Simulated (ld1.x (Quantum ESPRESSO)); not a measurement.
**An ultrasoft potential for Ge, from input to tests**

Task: generate the file, and judge it by its errors in other configurations, its logarithmic derivatives, its ghosts and its cutoff.

The numbers are computed with ld1.x (Quantum ESPRESSO) 7.5 (LDA (PZ), scalar-relativistic, spin-unpolarised reference atom).

## (1) The atom and the settings

Typed settings, in words:

* element: germanium (Ge, Z = 32)
* type: ultrasoft
* frozen core: [Ar] 3d10
* valence charge: 4
* reference configuration: 4s2 4p2
* partial waves: 4s (bound): rcut 1.35, rcutus 1.60 bohr; 4s channel at 2.85 Ry: rcut 1.35, rcutus 1.60 bohr; 4p (bound): rcut 1.75, rcutus 2.00 bohr; 4p channel at 0.15 Ry: rcut 1.75, rcutus 2.00 bohr; 4d channel at 0.25 Ry: rcut 1.55, rcutus 1.75 bohr; 4d channel at 1.4 Ry: rcut 1.55, rcutus 1.75 bohr
* local potential: all-electron potential smoothed inside 1.35 bohr (lloc = -1)
* core correction: Bessel-smoothed model core inside 1.25 bohr
* augmentation charge: built from norm-conserving waves at rcut, not smoothed further

## (2) Generation

The input, Ge.in:

```
 &input
   title='Ge', zed=32., rel=1, dft='PZ', iswitch=3,
   config='[Ar] 3d10 4s2 4p2 4d-2',
   nld=3, rlderiv=2.20, eminld=-3.0, emaxld=5.0, deld=0.02
 /
 &inputp
   pseudotype=3, tm=.true., lloc=-1, rcloc=1.35,
   nlcc=.true., new_core_ps=.true., rcore=1.25,
   file_pseudopw='Ge.UPF', file_wfcaegen='ae.wfc', file_wfcncgen='nc.wfc', file_beta='beta', file_chi='chi', file_wfcusgen='us.wfc'
 /
6
4S  1  0   2.00   0.00  1.35  1.60  0.0
4S  1  0   0.00   2.85  1.35  1.60  0.0
4P  2  1   2.00   0.00  1.75  2.00  0.0
4P  2  1   0.00   0.15  1.75  2.00  0.0
4D  3  2  -2.00   0.25  1.55  1.75  0.0
4D  3  2  -2.00   1.40  1.55  1.75  0.0
 &test
   configts(1)='4s2 4p2'
 /
```

Command:

```sh
$ ld1.x < Ge.in > Ge.out
```

Output in Ge.out (without the banner and most projector matrices):

```text
     Program LD1 v.7.5
     --------------------------- All-electron run ----------------------------

     Ge
     scalar relativistic calculation

     atomic number is 32.00
     dft =PZ   lsd =0 sic =0 latt =0  beta=0.20 tr2=1.0E-14
     Exchange-correlation= PZ
                           (   1   1   0   0   0   0   0)
     mesh =1207 r(mesh) = 100.41023 a.u. xmin = -7.00 dx = 0.01250
     1 Ry =  13.60569312 eV, c = 137.03599908

     n l     nl                  e(Ry)          e(Ha)          e(eV)
     1 0     1S 1( 2.00)      -804.1611      -402.0806    -10941.1695
     2 0     2S 1( 2.00)      -100.6529       -50.3264     -1369.4521
     2 1     2P 1( 6.00)       -88.0558       -44.0279     -1198.0608
     3 0     3S 1( 2.00)       -12.3282        -6.1641      -167.7335
     3 1     3P 1( 6.00)        -8.4803        -4.2401      -115.3798
     3 2     3D 1(10.00)        -2.1721        -1.0861       -29.5534
     4 0     4S 1( 2.00)        -0.8783        -0.4391       -11.9492
     4 1     4P 1( 2.00)        -0.2978        -0.1489        -4.0524

     final scf error:  4.7E-15 reached in  30 iterations

     Etot =   -4191.792465 Ry,   -2095.896232 Ha,  -57032.241908 eV

     Ekin =    4266.124265 Ry,    2133.062132 Ha,   58043.577571 eV
     Encl =  -10108.779457 Ry,   -5054.389729 Ha, -137536.951145 eV
     Eh   =    1803.889143 Ry,     901.944572 Ha,   24543.162109 eV
     Exc  =    -153.026415 Ry,     -76.513207 Ha,   -2082.030442 eV

     normalization and overlap integrals

     s(1S/1S) =  1.000000  <r> =   0.0471  <r2> =    0.0030  r(max) =   0.0309
     s(2S/2S) =  1.000000  <r> =   0.2104  <r2> =    0.0522  r(max) =   0.1754
     s(2P/2P) =  1.000000  <r> =   0.1839  <r2> =    0.0414  r(max) =   0.1418
     s(3S/3S) =  1.000000  <r> =   0.6254  <r2> =    0.4515  r(max) =   0.5402
     s(3P/3P) =  1.000000  <r> =   0.6478  <r2> =    0.4946  r(max) =   0.5402
     s(3D/3D) =  1.000000  <r> =   0.7371  <r2> =    0.6985  r(max) =   0.5012
     s(4S/4S) =  1.000000  <r> =   2.1065  <r2> =    5.1396  r(max) =   1.7277
     s(4P/4P) =  1.000000  <r> =   2.8791  <r2> =    9.9061  r(max) =   2.1908

     ------------------------ End of All-electron run ------------------------

     --------------------- Generating US pseudopotential ---------------------

      Generating local potential from pseudized AE potential:
      Matching radius rcloc =   1.3500

      Local pseudo, rcloc= 1.362 Estimated cut-off energy=    13.23 Ry

      Computing core charge for nlcc:

       r > 1.26 : true rho core
      Core charge pseudized with two Bessel functions
      Integrated core pseudo-charge :  11.15

      Wfc   4S  rcut= 1.362  Using Troullier-Martins method
      Wfc-us  4S rcutus= 1.583  Estimated cut-off energy=    17.16 Ry

      Wfc   4S  rcut= 1.362  Using Troullier-Martins method
      Wfc-us  4S rcutus= 1.583  Estimated cut-off energy=    23.36 Ry

      Wfc   4P  rcut= 1.749  Using Troullier-Martins method
      Wfc-us  4P rcutus= 1.982  Estimated cut-off energy=    18.73 Ry

      Wfc   4P  rcut= 1.749  Using Troullier-Martins method
      Wfc-us  4P rcutus= 1.982  Estimated cut-off energy=    19.42 Ry

      Wfc   4D  rcut= 1.544  Using Troullier-Martins method
      Wfc-us  4D rcutus= 1.749  Estimated cut-off energy=    32.77 Ry

      Wfc   4D  rcut= 1.544  Using Troullier-Martins method
      Wfc-us  4D rcutus= 1.749  Estimated cut-off energy=    34.11 Ry

     ------------------- End of pseudopotential generation -------------------

     [... the all-electron block is printed once more ...]


     Computing logarithmic derivative in   2.20457
     Computing logarithmic derivative in   2.20457
     Computing the partial wave expansion
     R is outside the sphere for l=    0 j= 0.00
     R is outside the sphere for l=    0 j= 0.00
     R is outside the sphere for l=    1 j= 0.00
     R is outside the sphere for l=    1 j= 0.00
     R is outside the sphere for l=    2 j= 0.00
     R is outside the sphere for l=    2 j= 0.00

     ---------------------- Testing the pseudopotential ----------------------

     Ge
     scalar relativistic calculation

     atomic number is 32.00   valence charge is  4.00
     dft =PZ   lsd =0 sic =0 latt =0  beta=0.20 tr2=1.0E-14
     mesh =1207 r(mesh) = 100.41023 xmin = -7.00 dx = 0.01250

     n l     nl             e AE (Ry)        e PS (Ry)    De AE-PS (Ry)
     1 0     4S   1( 2.00)       -0.87825       -0.87826        0.00000
     2 1     4P   1( 2.00)       -0.29784       -0.29784        0.00000

     eps = 9.7E-16  iter =  3

     Etot =   -4191.792465 Ry,   -2095.896232 Ha,  -57032.241908 eV
     Etotps =   -28.663095 Ry,     -14.331547 Ha,    -389.981270 eV

     Ekin =       2.664855 Ry,       1.332428 Ha,      36.257205 eV
     Encl =     -15.757098 Ry,      -7.878549 Ha,    -214.386234 eV
     Ehrt =       5.849409 Ry,       2.924705 Ha,      79.585267 eV
     Ecxc =     -23.549145 Ry,     -11.774573 Ha,    -320.402441 eV
     (Ecc =     -20.865338 Ry,     -10.432669 Ha,    -283.887384 eV)
     Epseu=       2.128883 Ry,       1.064442 Ha,      28.964933 eV

     ---------------------- End of pseudopotential test ----------------------
```

Wall time 1.7 s (1 thread, shared host). This counts the later configuration tests of the new file too.

Partial waves on a coarse radial grid (AE all-electron, PS pseudo):

```csv
r (bohr),4s AE,4s PS,4p AE,4p PS
0.100,0.1583,0.0269,0.1499,0.0045
0.200,0.1362,0.0559,0.0460,0.0178
0.300,-0.1396,0.0888,-0.1303,0.0393
0.400,-0.3202,0.1271,-0.2330,0.0682
0.500,-0.3448,0.1717,-0.2474,0.1034
0.600,-0.2576,0.2229,-0.1997,0.1436
0.700,-0.1128,0.2802,-0.1177,0.1873
0.800,0.0506,0.3425,-0.0212,0.2331
0.900,0.2092,0.4081,0.0775,0.2796
1.000,0.3510,0.4746,0.1715,0.3257
1.100,0.4707,0.5395,0.2572,0.3701
1.200,0.5670,0.6000,0.3329,0.4121
1.300,0.6410,0.6537,0.3981,0.4510
1.400,0.6948,0.6980,0.4532,0.4863
1.500,0.7309,0.7312,0.4988,0.5177
1.600,0.7520,0.7520,0.5357,0.5452
1.700,0.7606,0.7606,0.5647,0.5686
1.800,0.7588,0.7588,0.5868,0.5878
1.900,0.7488,0.7488,0.6026,0.6027
2.000,0.7322,0.7322,0.6131,0.6131
2.100,0.7107,0.7107,0.6189,0.6189
2.200,0.6854,0.6854,0.6206,0.6206
2.300,0.6574,0.6574,0.6189,0.6189
2.400,0.6276,0.6276,0.6142,0.6142
2.500,0.5967,0.5967,0.6071,0.6071
2.600,0.5654,0.5654,0.5979,0.5979
```

## (3) Configuration tests

The input, Ge.test.in:

```
 &input
   title='Ge', zed=32., rel=1, dft='PZ', iswitch=2,
   config='[Ar] 3d10 4s2 4p2 4d-2'
 /
 &test
   file_pseudo='Ge.UPF', nconf=10,
   configts(1)='4s2 4p2',
   configts(2)='4s2 4p1',
   configts(3)='4s2 4p0',
   configts(4)='4s1 4p0',
   configts(5)='4s2 4p1.5',
   configts(6)='4s1 4p3',
   configts(7)='4s0 4p4',
   configts(8)='4s2 4p2.3',
   configts(9)='4s2 4p2', lsdts(9)=1,
   configts(10)='4s2 4p1', lsdts(10)=1
 /
```

Command:

```sh
$ ld1.x < Ge.test.in > Ge.test.out
```

Ge.test.out, the pseudopotential blocks:

```text
     ---------------------- Testing the pseudopotential ----------------------

     Ge
     scalar relativistic calculation

     atomic number is 32.00   valence charge is  4.00
     dft =PZ   lsd =0 sic =0 latt =0  beta=0.20 tr2=1.0E-14
     mesh =1207 r(mesh) = 100.41023 xmin = -7.00 dx = 0.01250

     n l     nl             e AE (Ry)        e PS (Ry)    De AE-PS (Ry)
     1 0     4S   1( 2.00)       -0.87825       -0.87826        0.00000
     2 1     4P   1( 2.00)       -0.29784       -0.29784        0.00000

     eps = 9.7E-16  iter =  3

     Etot =   -4191.792465 Ry,   -2095.896232 Ha,  -57032.241908 eV
     Etotps =   -28.663095 Ry,     -14.331547 Ha,    -389.981270 eV

     Ekin =       2.664855 Ry,       1.332428 Ha,      36.257205 eV
     Encl =     -15.757098 Ry,      -7.878549 Ha,    -214.386234 eV
     Ehrt =       5.849409 Ry,       2.924705 Ha,      79.585267 eV
     Ecxc =     -23.549145 Ry,     -11.774573 Ha,    -320.402441 eV
     (Ecc =     -20.865338 Ry,     -10.432669 Ha,    -283.887384 eV)
     Epseu=       2.128883 Ry,       1.064442 Ha,      28.964933 eV

     ---------------------- End of pseudopotential test ----------------------

     ---------------------- Testing the pseudopotential ----------------------

     Ge
     [...]
     n l     nl             e AE (Ry)        e PS (Ry)    De AE-PS (Ry)
     1 0     4S   1( 2.00)       -1.48072       -1.48268        0.00197
     2 1     4P   1( 1.00)       -0.84337       -0.84446        0.00110

     eps = 2.7E-15  iter =  7

     Etot =   -4191.231204 Ry,   -2095.615602 Ha,  -57024.605573 eV
     Etotps =   -28.101370 Ry,     -14.050685 Ha,    -382.338615 eV
     dEtot_ae =       0.561260 Ry
     dEtot_ps =       0.561725 Ry,   Delta E=      -0.000465 Ry

     [...]
     ---------------------- End of pseudopotential test ----------------------

     ---------------------- Testing the pseudopotential ----------------------

     Ge
     [...]
     n l     nl             e AE (Ry)        e PS (Ry)    De AE-PS (Ry)
     1 0     4S   1( 2.00)       -2.17815       -2.18609        0.00794  !
     2 1     4P   1( 0.00)       -1.47900       -1.48432        0.00532  !

     eps = 4.7E-15  iter =  4

     Etot =   -4190.076128 Ry,   -2095.038064 Ha,  -57008.889960 eV
     Etotps =   -26.943294 Ry,     -13.471647 Ha,    -366.582188 eV
     dEtot_ae =       1.716336 Ry
     dEtot_ps =       1.719801 Ry,   Delta E=      -0.003464 Ry

     [...]
     ---------------------- End of pseudopotential test ----------------------

     ---------------------- Testing the pseudopotential ----------------------

     Ge
     [...]
     n l     nl             e AE (Ry)        e PS (Ry)    De AE-PS (Ry)
     1 0     4S   1( 1.00)       -3.00609       -3.03260        0.02651  !
     2 1     4P   1( 0.00)       -2.23600       -2.25520        0.01920  !

     eps = 6.0E-15  iter =  4

     Etot =   -4187.487630 Ry,   -2093.743815 Ha,  -56973.671651 eV
     Etotps =   -24.338283 Ry,     -12.169141 Ha,    -331.139208 eV
     dEtot_ae =       4.304834 Ry
     dEtot_ps =       4.324812 Ry,   Delta E=      -0.019977 Ry

     [...]
     ---------------------- End of pseudopotential test ----------------------

     ---------------------- Testing the pseudopotential ----------------------

     Ge
     [...]
     n l     nl             e AE (Ry)        e PS (Ry)    De AE-PS (Ry)
     1 0     4S   1( 2.00)       -1.16480       -1.16543        0.00063
     2 1     4P   1( 1.50)       -0.55673       -0.55704        0.00030

     eps = 8.8E-15  iter =  6

     Etot =   -4191.580151 Ry,   -2095.790075 Ha,  -57029.353234 eV
     Etotps =   -28.450691 Ry,     -14.225346 Ha,    -387.091374 eV
     dEtot_ae =       0.212314 Ry
     dEtot_ps =       0.212403 Ry,   Delta E=      -0.000090 Ry

     [...]
     ---------------------- End of pseudopotential test ----------------------

     ---------------------- Testing the pseudopotential ----------------------

     Ge
     [...]
     n l     nl             e AE (Ry)        e PS (Ry)    De AE-PS (Ry)
     1 0     4S   1( 1.00)       -0.94917       -0.95149        0.00232
     2 1     4P   1( 3.00)       -0.34754       -0.34805        0.00051

     eps = 2.0E-15  iter =  7

     Etot =   -4191.201276 Ry,   -2095.600638 Ha,  -57024.198376 eV
     Etotps =   -28.070959 Ry,     -14.035480 Ha,    -381.924858 eV
     dEtot_ae =       0.591189 Ry
     dEtot_ps =       0.592135 Ry,   Delta E=      -0.000947 Ry

     [...]
     ---------------------- End of pseudopotential test ----------------------

     ---------------------- Testing the pseudopotential ----------------------

     Ge
     [...]
     n l     nl             e AE (Ry)        e PS (Ry)    De AE-PS (Ry)
     1 0     4S   1( 0.00)       -1.01284       -1.01768        0.00484
     2 1     4P   1( 4.00)       -0.39230       -0.39347        0.00117

     eps = 3.0E-15  iter =  7

     Etot =   -4190.590064 Ry,   -2095.295032 Ha,  -57015.882419 eV
     Etotps =   -27.456973 Ry,     -13.728487 Ha,    -373.571149 eV
     dEtot_ae =       1.202400 Ry
     dEtot_ps =       1.206122 Ry,   Delta E=      -0.003721 Ry

     [...]
     ---------------------- End of pseudopotential test ----------------------

     ---------------------- Testing the pseudopotential ----------------------

     Ge
     [...]
     n l     nl             e AE (Ry)        e PS (Ry)    De AE-PS (Ry)
     1 0     4S   1( 2.00)       -0.72450       -0.72437       -0.00013
     2 1     4P   1( 2.30)       -0.15929       -0.15925       -0.00004

     eps = 2.4E-15  iter =  6

     Etot =   -4191.860664 Ry,   -2095.930332 Ha,  -57033.169808 eV
     Etotps =   -28.731296 Ry,     -14.365648 Ha,    -390.909199 eV
     dEtot_ae =      -0.068199 Ry
     dEtot_ps =      -0.068201 Ry,   Delta E=       0.000002 Ry

     [...]
     ---------------------- End of pseudopotential test ----------------------

     ---------------------- Testing the pseudopotential ----------------------

     Ge
     [...]
     n l     nl             e AE (Ry)        e PS (Ry)    De AE-PS (Ry)
     1 0     4S   1( 1.00)       -0.90758       -0.90743       -0.00015
     2 1     4P   1( 2.00)       -0.32717       -0.32710       -0.00007
     1 0     4S   2( 1.00)       -0.82053       -0.82095        0.00042
     2 1     4P   2( 0.00)       -0.24174       -0.24200        0.00026

     eps = 9.2E-15  iter =  5

     Etot =   -4191.833859 Ry,   -2095.916930 Ha,  -57032.805115 eV
     Etotps =   -28.704342 Ry,     -14.352171 Ha,    -390.542467 eV
     dEtot_ae =      -0.041395 Ry
     dEtot_ps =      -0.041247 Ry,   Delta E=      -0.000148 Ry

     [...]
     ---------------------- End of pseudopotential test ----------------------

     ---------------------- Testing the pseudopotential ----------------------

     Ge
     [...]
     n l     nl             e AE (Ry)        e PS (Ry)    De AE-PS (Ry)
     1 0     4S   1( 1.00)       -1.50412       -1.50595        0.00183
     2 1     4P   1( 1.00)       -0.86691       -0.86792        0.00101
     1 0     4S   2( 1.00)       -1.44959       -1.45186        0.00227
     2 1     4P   2( 0.00)       -0.81166       -0.81298        0.00132

     eps = 2.3E-15  iter =  7

     Etot =   -4191.244831 Ry,   -2095.622416 Ha,  -57024.790977 eV
     Etotps =   -28.114924 Ry,     -14.057462 Ha,    -382.523028 eV
     dEtot_ae =       0.547633 Ry
     dEtot_ps =       0.548171 Ry,   Delta E=      -0.000537 Ry

     [...]
     ---------------------- End of pseudopotential test ----------------------
```

Excitation and ionisation energies from 4s2 4p2, with the error of the potential. Spin-polarised rows fill open shells by Hund's rule and count from the unpolarised reference.

```csv
valence configuration,charge,ΔE all-electron (eV),error AE − PS (meV)
4s2 4p1,+1,7.636,-6.3
4s2 4p0,+2,23.352,-47
4s1 4p0,+3,58.570,-272
4s2 4p1.5,+0.5,2.889,-1.2
4s1 4p3,0,8.044,-13
4s0 4p4,0,16.359,-51
4s2 4p2.3,-0.3,-0.928,0.0
4s2 4p2 (spin-polarised),0,-0.563,-2.0
4s2 4p1 (spin-polarised),+1,7.451,-7.3
```

## (4) Does it scatter like the atom?

Taken from the files of the generation run. The phase is arctan(r·u′/u) with u = r·R, unwrapped, with energies in Ry. A pole is an energy at which the radial function vanishes at the test radius. The pseudo phase is shifted by a multiple of π to meet the all-electron one at the reference energy. Levels narrower than the energy grid can be missing from the poles. The last column is the largest difference on the grid between −1 and +1 Ry.

```tsv
channel	radius (bohr)	reference (Ry)	poles AE	poles PS	window around the reference with phases within 0.05 rad (Ry)	largest difference near zero (rad)
s	2.21	-0.88	1.05	1.05	the whole range	0.000
p	2.21	-0.30	2.43	2.45	the whole range	0.000
d	2.21	0.25	-2.11, 4.83	-1.36, 4.63	above -1.2	0.012
```

Phases (rad) along the scan:

```csv
E (Ry),d AE,d PS,s AE,s PS
-3.00,1.294,1.317,1.188,1.187
-2.52,1.217,1.294,1.103,1.103
-2.04,-1.685,1.259,0.946,0.945
-1.56,-1.832,1.123,0.574,0.573
-1.08,-1.887,-1.855,-0.318,-0.318
-0.60,-1.945,-1.940,-1.050,-1.050
-0.12,-2.024,-2.023,-1.332,-1.333
0.36,-2.149,-2.149,-1.465,-1.465
0.84,-2.383,-2.382,-1.544,-1.544
1.32,-2.876,-2.874,-1.600,-1.600
1.80,-3.639,-3.645,-1.645,-1.645
2.28,-4.147,-4.158,-1.686,-1.686
2.76,-4.388,-4.401,-1.727,-1.727
3.24,-4.518,-4.531,-1.773,-1.773
3.72,-4.598,-4.613,-1.830,-1.829
4.20,-4.656,-4.671,-1.908,-1.905
4.68,-4.700,-4.717,-2.029,-2.022
```

## (5) Plane-wave convergence, by spherical Bessel functions

A separate test, outside the generator: the pseudo-atom's Hamiltonian at the reference potential is diagonalised in spherical Bessel functions j_l(qr) that vanish at 20 bohr, with q² up to the cutoff.

All-electron valence levels (Ry): 4s -0.8782, 4p -0.2978. The lowest levels of each channel (Ry) by cutoff; the last column sums, over occupied levels, occupation times the distance from the level at 400 Ry. A positive value at high cutoff is not a bound level.

```csv
cutoff (Ry),s #1,p #1,d #1,f #1,Σ f·Δε (mRy)
8,-0.8539,-0.2967,0.0564,0.1099,51.3
10,-0.8657,-0.2974,0.0564,0.1099,26.3
12,-0.8730,-0.2976,0.0564,0.1099,11.4
15,-0.8766,-0.2977,0.0563,0.1099,4.0
18,-0.8781,-0.2978,-0.3267,0.1099,0.8
21,-0.8782,-0.2978,-0.7620,0.1099,0.5
25,-0.8782,-0.2978,-0.9831,0.1099,0.4
400,-0.8784,-0.2979,-1.2233,0.1099,0.0
```

The sum stays within 10 mRy from 15 Ry and within 1 mRy from 18 Ry. The sum leaves out empty levels, which can need more. Ghost test: ghost state, bound below the all-electron valence or empty levels of the same l: d at -16.6 eV.

## (6) Outcome

| quantity | value |
| --- | --- |
| cutoffs for 10 and 1 mRy, occupied levels | 15 Ry and 18 Ry |
| bound ghosts | d at -16.64 eV |
| largest test error (AE − PS), unpolarised tests | -272 meV, for 4s1 4p0 |
| largest phase difference near zero energy, channels read | 0.012 rad |
| lowest eigenvalue of the overlap (Bessel basis) | 0.260 (s) |

**Reading.** A bound ghost (d) makes it unfit for use: electrons can fall into a state that the atom doesn't have. The worst unpolarised test, 4s1 4p0, is off by 272 meV on 58.6 eV; by total energies transferability rates as poor. That test lies far up in energy; among those under 40 eV, nearer to bonding, the largest error is 51 meV. The potential is soft on the atom at that tolerance: the looser tolerance needs 15 Ry. The slowest occupied level is 4s: taken alone it needs 18 Ry to come within 1 mRy, against 10 Ry for 4p. Near zero energy the phases of the channels with partial waves agree within 0.012 rad. All of this concerns the isolated atom, not yet a solid.
